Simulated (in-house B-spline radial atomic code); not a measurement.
**Lv⁷⁵⁺: parity violation, electron EDM and field shifts**

Aim: for Lv⁷⁵⁺, one electron outside the core [Kr] 4d3/2^4, the dipole amplitudes that the weak charge of the nucleus induces, the enhancement of an electron EDM and the field-shift constants, at three levels.

The numbers are computed with an in-house B-spline radial atomic code, version 1 (Dirac-Hartree-Fock, RPA and Brueckner orbitals, sums over states, B-spline basis), except any that are marked as measured or tabulated.

**1. The system**

* element: livermorium (Z = 116)
* charge: +75
* closed core: [Kr] 4d3/2^4
* nucleus: mass number 293, rms radius 6.123 fm
* note: closed in jj coupling only; configuration taken from the isoelectronic series

**2. The run**

Settings of the run, as the program recorded them:

```ini
basis_form = 2
Z = 116
core_configuration = [Kr] 4d-4
rms_radius = 6.122588435307758
mass_number = 293
speed_of_light = 137.035999084
box_radius = 0.921
lmax = 6
intervals = 52
virtual_cutoff = 26912.0
```

Launch:

```console
$ python run_mb.py task.json out
```

From the run's result record (rounded, not every field):

```text
status: converged
levels_used [hartree]:
  5s1/2: [-164.2599, -164.3416]
  6s1/2: [-106.1018, -106.1359]
  7s1/2: [-62.0236, -62.05468]
  5p1/2: [-160.0324, -160.1175]
  6p1/2: [-103.7481, -103.7839]
  7p1/2: [-60.53614, -60.56921]
  5p3/2: [-141.6247, -141.6827]
  6p3/2: [-92.5937, -92.62406]
  7p3/2: [-47.34464, -47.37713]
  5d3/2: [-135.394, -135.4546]
  6d3/2: [-89.1122, -89.14517]
  7d3/2: [-45.70732, -45.74322]
  4d5/2: [-216.5084, -216.6415]
  5d5/2: [-131.9155, -131.9866]
  6d5/2: [-86.8133, -86.85288]
lowest_core_excitation [hartree]: 7.11311
```

Run time: 37 s. Hardware: 1 thread of Arm Neoverse N1, shared host; peak memory 0.22 GiB.

States that the finite box pushes up (7d3/2, 7p1/2, 7p3/2, 7s1/2) are left out of the tables; the next lower states can be squeezed a little too.

Valence levels (eV):

```tsv
state	DHF	Brueckner	shift
5s1/2	-4469.74	-4471.96	-2.22
6s1/2	-2887.18	-2888.10	-0.927
5p1/2	-4354.70	-4357.02	-2.32
6p1/2	-2823.13	-2824.10	-0.973
5p3/2	-3853.80	-3855.38	-1.58
6p3/2	-2519.60	-2520.43	-0.826
5d3/2	-3684.26	-3685.91	-1.65
6d3/2	-2424.87	-2425.76	-0.897
4d5/2	-5891.49	-5895.12	-3.62
```

**3. Weak-charge mixing**

In the record:

```text
pnc:
  - ["6s1/2", "5s1/2", 0.22254, 0.20492, 0.20486]
  - ["5d3/2", "5s1/2", 1.9033, 1.7474, 1.751]
  - ["6p1/2", "5p1/2", 0.20865, 0.19288, 0.19356]
  - ["5p3/2", "5p1/2", 2.0517, 1.8995, 1.9033]
  - ["7s1/2", "5s1/2", 0.26052, 0.25082, 0.25113]
```

Size of E1 per unit weak charge (10⁻¹¹ e bohr):

```tsv
pair of states	DHF	RPA	Brueckner + RPA
6s1/2 – 5s1/2	0.2225	0.2049	0.2049
5d3/2 – 5s1/2	1.903	1.747	1.751
6p1/2 – 5p1/2	0.2087	0.1929	0.1936
5p3/2 – 5p1/2	2.052	1.899	1.903
```

**4. Electron EDM and scalar-pseudoscalar coupling**

In the record:

```text
edm:
  - ["5s1/2", 2554.3, 2330.7, 2335.6, -24.229, -22.117, -22.164]
  - ["6s1/2", 3906.9, 3822.4, 3828.1, -37.092, -36.301, -36.354]
  - ["5p1/2", -2626.2, -2407.5, -2412.4, 24.912, 22.848, 22.894]
  - ["6p1/2", -3964.6, -3884.3, -3890.0, 37.642, 36.889, 36.944]
```

Enhancement factor of the electron EDM:

```tsv
state	DHF	RPA	Brueckner + RPA
5s1/2	2554	2331	2336
6s1/2	3907	3822	3828
5p1/2	-2626	-2408	-2412
6p1/2	-3965	-3884	-3890
```

**5. Field shifts**

In the record:

```text
field_shift [state, GHz/fm^2 (three levels)]:
  - ["5s1/2", 72766.0, 71293.0, 71408.0]
  - ["6s1/2", 41071.0, 40132.0, 40169.0]
  - ["5p1/2", 20699.0, 17157.0, 17190.0]
  - ["6p1/2", 11860.0, 9835.2, 9845.5]
  - ["5p3/2", 0.1758, -2204.3, -2208.3]
  - ["6p3/2", 0.11759, -1417.7, -1419.2]
  - ["5d3/2", 0.0042652, -2033.8, -2038.0]
  - ["6d3/2", 0.0030318, -1339.4, -1340.7]
  - ["4d5/2", 1.1465e-06, -4699.7, -4708.3]
  - ["5d5/2", 7.1027e-07, -1817.6, -1820.1]
```

Field-shift constants (GHz/fm²):

```tsv
state	DHF	RPA	Brueckner + RPA
5s1/2	72766	71293	71408
6s1/2	41071	40132	40169
5p1/2	20699	17157	17190
6p1/2	11860	9835	9846
5p3/2	0.1758	-2204	-2208
6p3/2	0.1176	-1418	-1419
5d3/2	0.004265	-2034	-2038
6d3/2	0.003032	-1339	-1341
```

**6. Results**

| quantity | value |
| --- | --- |
| E1 (6s1/2 – 5s1/2) per unit weak charge | 0.2049 × 10⁻¹¹ e bohr |
| EDM enhancement, 5s1/2 | 2336 |
| atomic EDM per C_SP and nucleon, 5s1/2 | -22.16 × 10⁻²⁰ e cm |
| field shift, 5s1/2 | 71408 GHz/fm² |

What this shows: The 6s1/2 – 5s1/2 amplitude changes by -7.9 % from DHF to RPA and by -0.029 % more on Brueckner orbitals. The EDM enhancement of 5s1/2 is 2336, so in that state the EDM exceeds the electron's own. It is not the lowest valence state computed (4d5/2). These effects come from s and p1/2 electrons at the nucleus and grow steeply with Z. 5p3/2 has no density at the nucleus, so its DHF field shift is near zero; the RPA value, -2204 GHz/fm², comes from the core's response and has the opposite sign to that of the s states. Breit, QED, the neutron skin and higher orders are left out.
